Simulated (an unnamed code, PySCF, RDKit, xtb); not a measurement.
**C3H9BSSi: ranking a sample of isomers**

Which of a sample of isomers of C3H9BSSi is the most stable in the gas at 298.15 K, and what are its properties? The sample is small against all isomers, and the most stable one of this formula need not be in it.

The funnel: GFN2-xTB relaxations, single points with a density functional, relaxations at PBE-D3(BJ)/def2-SVP, harmonic vibrations (at GFN2-xTB), and a last energy at a higher level. All values are calculated.

### 1 Candidates

Isomers were taken from a list of plausible structures; this is a sample, not all of them. That gives 4 candidates.

| label | SMILES | spin |
| --- | --- | --- |
| c035 | C/C=C/BS[SiH3] | singlet |
| c355 | C=C(C)SB[SiH3] | singlet |
| c357 | C=C([SiH3])BSC | singlet |
| c689 | [SiH3]SBC1CC1 | singlet |

Candidates are built by distance geometry, with a force field where one applies, in up to four conformers (letters a to d).

**Question.** With final energies at CCSD(T)/def2-SVP + MP2/def2-TZVPP - MP2/def2-SVP, which structure will this search put lowest in free energy, and by what margin?

| quantity | value |
| --- | --- |
| lowest structure found | C/C=C/BS[SiH3], singlet |
| next finalist | [SiH3]SBC1CC1, singlet, 9.7 kcal/mol higher in G |
| share at equilibrium, among the finalists | 100.0 % |
| dipole moment (PBE0/def2-SVPD) | 2.67 D |
| HOMO energy (PBE0/def2-SVPD) | -7.44 eV |
| LUMO energy (PBE0/def2-SVPD) | -1.75 eV |
| HOMO–LUMO gap (PBE0/def2-SVPD) | 5.69 eV |
| lowest excitation (TD-PBE0/def2-SVPD) | 5.04 eV (f = 0.410) |
| lowest triplet excitation, same level, Tamm-Dancoff | 3.43 eV |
| vertical ionisation energy | 9.15 eV |
| vertical electron affinity | 0.18 eV |
| vertical triplet less singlet | +3.43 eV |

`C/C=C/BS[SiH3]` comes out lowest. Among the finalists first place is clear (9.7 kcal/mol); structures outside the list aren't covered. r2SCAN-D4/def2-SVP, PBE-D3(BJ)/def2-SVP, HF/def2-SVP and MP2/def2-SVP already put its bonding pattern lowest among the structures in one piece. 2 minima inside the window were never screened. The search is not exhaustive (a finite list of starts, one conformer a finalist), so a lower isomer can't be ruled out. Only 4 drawn patterns were tried, so whole families of isomers are missing, and the result ranks this sample alone.
